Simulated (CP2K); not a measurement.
# BSiH3OF2 (SMILES FB(F)O[SiH3]): PM3

Aim: the vertical ionisation energy of BSiH3OF2 at PM3, from 2 runs. 

The calculation is run with CP2K 2026.2.

6 further runs of the same task are left out: 5 that didn't finish, 1 set aside as unsound or not needed. Runs told in other sessions of the task aren't counted.

### 1 The molecule

BSiH3OF2 has 8 atoms, charge 0, and is taken as a singlet. SMILES: `FB(F)O[SiH3]`. The coordinates come from a PBE0-D4/def2-TZVP relaxation.

Bond lengths: F1–B2 1.319 Å, B2–F3 1.328 Å, B2–O4 1.339 Å, O4–Si5 1.661 Å, Si5–H6 1.483 Å, Si5–H7 1.479 Å, Si5–H8 1.483 Å. Angles: F1–B2–F3 117.6°, F1–B2–O4 120.5°, F3–B2–O4 121.9°, B2–O4–Si5 133.7°, O4–Si5–H6 109.6°, O4–Si5–H7 106.3°, O4–Si5–H8 109.6°, H6–Si5–H7 110.5°, H6–Si5–H8 110.2°, H7–Si5–H8 110.5°.

### 2 A single-point energy at PM3

calc.inp reads:

```
&GLOBAL
    PROJECT calc
    RUN_TYPE ENERGY
    PRINT_LEVEL MEDIUM
&END GLOBAL
&FORCE_EVAL
    METHOD Quickstep
    &DFT
        &QS
            METHOD PM3
            EPS_DEFAULT 1.0E-10
            &SE
                &COULOMB
                    CUTOFF [angstrom] 50
                    RC_RANGE [angstrom] 0
                &END COULOMB
                &EXCHANGE
                    CUTOFF [angstrom] 50
                    RC_RANGE [angstrom] 0
                &END EXCHANGE
            &END SE
        &END QS
        &POISSON
            PERIODIC NONE
            POISSON_SOLVER ANALYTIC
        &END POISSON
        # SCF settings
        &SCF
            SCF_GUESS ATOMIC
            EPS_SCF 1.0E-07
            MAX_SCF 150
            ADDED_MOS 8
            &DIAGONALIZATION
                ALGORITHM STANDARD
            &END DIAGONALIZATION
            &MIXING
                METHOD DIRECT_P_MIXING
                ALPHA 0.4
            &END MIXING
        &END SCF
        &PRINT
            &MOMENTS
                PERIODIC F
                REFERENCE COM
                MAX_MOMENT 1
            &END MOMENTS
            &MO ON
                ENERGIES T
                OCCUPATION_NUMBERS T
                NDIGITS 6
                &EACH
                    QS_SCF 0
                &END EACH
                ADD_LAST NUMERIC
            &END MO
            &HIRSHFELD OFF
            &END HIRSHFELD
        &END PRINT
    &END DFT
    # structure
    &SUBSYS
        # vacuum box
        &CELL
            ABC 12.9 14.1 12.7
            PERIODIC NONE
        &END CELL
        &COORD
            UNIT bohr
            F      3.1078436    -3.6588877     2.0632030
            B      1.1068126    -2.3842675     1.2995647
            F     -1.1483866    -3.3899797     1.7430834
            O      1.3730750    -0.1594929     0.1224543
            Si    -0.6521445     1.9178830    -1.0737424
            H     -2.3330559     2.8678484     0.9563904
            H      0.8872264     3.9996053    -2.1257529
            H     -2.1673269     0.6991987    -3.0906471
        &END COORD
        &TOPOLOGY
            &CENTER_COORDINATES
            &END CENTER_COORDINATES
        &END TOPOLOGY
    &END SUBSYS
&END FORCE_EVAL
```

Run with:

```bash
$ OMP_NUM_THREADS=1 cp2k.psmp -i calc.inp -o calc.out
```

The program printed:

```text
CP2K| version string:                                       CP2K version 2026.2
[...]
 GLOBAL| Method name                                                        CP2K
[...]
 GLOBAL| Run type                                                         ENERGY
[...]
                             - Atoms:                                          8
[...]
                             - Spherical basis functions:                     23
[...]
 Number of electrons:                                                         30
[...]
     1 P_Mix/Diag. 0.40E+00    0.0     0.60013403       -45.1188388912 -4.51E+01
[...]
    20 DIIS/Diag.  0.72E-07    0.0     0.00000005       -49.8463080690  3.55E-14
  *** SCF run converged in    20 steps ***
  Core-core repulsion energy [eV]:                           1950.76761277384844
  Core Hamiltonian energy [eV]:                             -2306.00049166822964
  Two-electron integral energy [eV]:                        -2002.30828760600002
  Electronic energy [eV]:                                   -3307.15463547122999
  Total energy [eV]:                                        -1356.38702269738133
  Atomic reference energy [eV]:                              1345.07838521351118
  Heat of formation [kcal/mol]:                              -260.78339627221095
[...]
 SE_DIPOLE| Moment [Debye]          1.06538625      -1.86145379       1.03991563
 SE_DIPOLE| Derivative [a.u.]       0.00000000       0.00000000       0.00000000
 ENERGY| Total FORCE_EVAL ( QS ) energy [hartree]            -49.846308068987611
[...]
```

Wall time 0.2 s (1 thread of Arm Neoverse V2, shared host).

### 3 The doublet cation, same level

mol.inp reads:

```
&GLOBAL
  PROJECT mol
  RUN_TYPE ENERGY
  PRINT_LEVEL MEDIUM
&END

&FORCE_EVAL
  METHOD QUICKSTEP
  &DFT
    CHARGE 1
    MULTIPLICITY 2
    LSD T
    ! Quickstep
    &QS
      METHOD PM3
      EPS_DEFAULT 1.0E-10
      &SE
        &COULOMB
          CUTOFF [angstrom] 50
          RC_RANGE [angstrom] 0
        &END
        &EXCHANGE
          CUTOFF [angstrom] 50
          RC_RANGE [angstrom] 0
        &END
      &END
    &END
    ! cluster boundary conditions
    &POISSON
      PERIODIC NONE
      POISSON_SOLVER ANALYTIC
    &END
    ! self-consistent field
    &SCF
      SCF_GUESS ATOMIC
      EPS_SCF 1.0E-07
      MAX_SCF 150
      ADDED_MOS 8
      &DIAGONALIZATION
        ALGORITHM STANDARD
      &END
      &MIXING
        METHOD DIRECT_P_MIXING
        ALPHA 0.4
      &END
    &END
    ! extra output
    &PRINT
      &MOMENTS
        PERIODIC F
        REFERENCE COM
        MAX_MOMENT 1
      &END
      &MO ON
        ENERGIES T
        OCCUPATION_NUMBERS T
        NDIGITS 6
        &EACH
          QS_SCF 0
        &END
        ADD_LAST NUMERIC
      &END
      &HIRSHFELD OFF
      &END
    &END
  &END
  &SUBSYS
    ! box in angstrom
    &CELL
      ABC 12.9 14.1 12.7
      PERIODIC NONE
    &END
    &COORD
      UNIT bohr
      F      3.1078436    -3.6588877     2.0632030
      B      1.1068126    -2.3842675     1.2995647
      F     -1.1483866    -3.3899797     1.7430834
      O      1.3730750    -0.1594929     0.1224543
      Si    -0.6521445     1.9178830    -1.0737424
      H     -2.3330559     2.8678484     0.9563904
      H      0.8872264     3.9996053    -2.1257529
      H     -2.1673269     0.6991987    -3.0906471
    &END
    &TOPOLOGY
      &CENTER_COORDINATES
      &END
    &END
  &END
&END
```

Run with:

```bash
$ OMP_NUM_THREADS=1 cp2k.psmp mol.inp > mol.out
```

The program printed:

```text
CP2K| version string:                                       CP2K version 2026.2
[...]
 GLOBAL| Method name                                                        CP2K
[...]
 GLOBAL| Run type                                                         ENERGY
[...]
                             - Atoms:                                          8
[...]
                             - Spherical basis functions:                     23
[...]
 Number of electrons:                                                         15
[...]
     1 P_Mix/Diag. 0.40E+00    0.0     0.38442014       -44.6060076033 -4.46E+01
[...]
    62 DIIS/Diag.  0.55E-07    0.0     0.00000010       -49.4597258893 -1.42E-14
  *** SCF run converged in    62 steps ***
  Core-core repulsion energy [eV]:                           1950.76761277384844
  Core Hamiltonian energy [eV]:                             -2272.70282154448023
  Two-electron integral energy [eV]:                        -2047.86475568511241
  Electronic energy [eV]:                                   -3296.63519938703621
  Total energy [eV]:                                        -1345.86758661318777
  Atomic reference energy [eV]:                              1345.07838521351118
  Heat of formation [kcal/mol]:                               -18.19941806817829
[...]
 SE_DIPOLE| Moment [Debye]          1.96920385      -7.69308189       4.20202812
 SE_DIPOLE| Derivative [a.u.]       0.00000000       0.00000000       0.00000000
 ENERGY| Total FORCE_EVAL ( QS ) energy [hartree]            -49.459725889277593
[...]
```

Wall time 0.3 s (1 thread of Arm Neoverse V2, shared host).

### 4 Summary of results

At PM3:

| quantity | value |
| --- | --- |
| singlet BSiH3OF2: total energy | -49.84631 Eh |
| singlet BSiH3OF2: dipole moment | 2.38 D |
| singlet BSiH3OF2: HOMO energy | -10.83 eV |
| singlet BSiH3OF2: LUMO energy | 0.47 eV |
| singlet BSiH3OF2: HOMO–LUMO gap | 11.30 eV |
| singlet BSiH3OF2: heat of formation | -260.8 kcal/mol |
| doublet cation: total energy | -49.45973 Eh |
| doublet cation: HOMO energy (highest over α and β) | -15.84 eV |
| doublet cation: LUMO energy (lowest over α and β) | -10.11 eV |
| doublet cation: heat of formation | -18.2 kcal/mol |
| vertical ionisation energy (to the doublet cation) | 10.519 eV |

In words: Removing an electron at fixed nuclei costs 10.52 eV (243 kcal/mol).
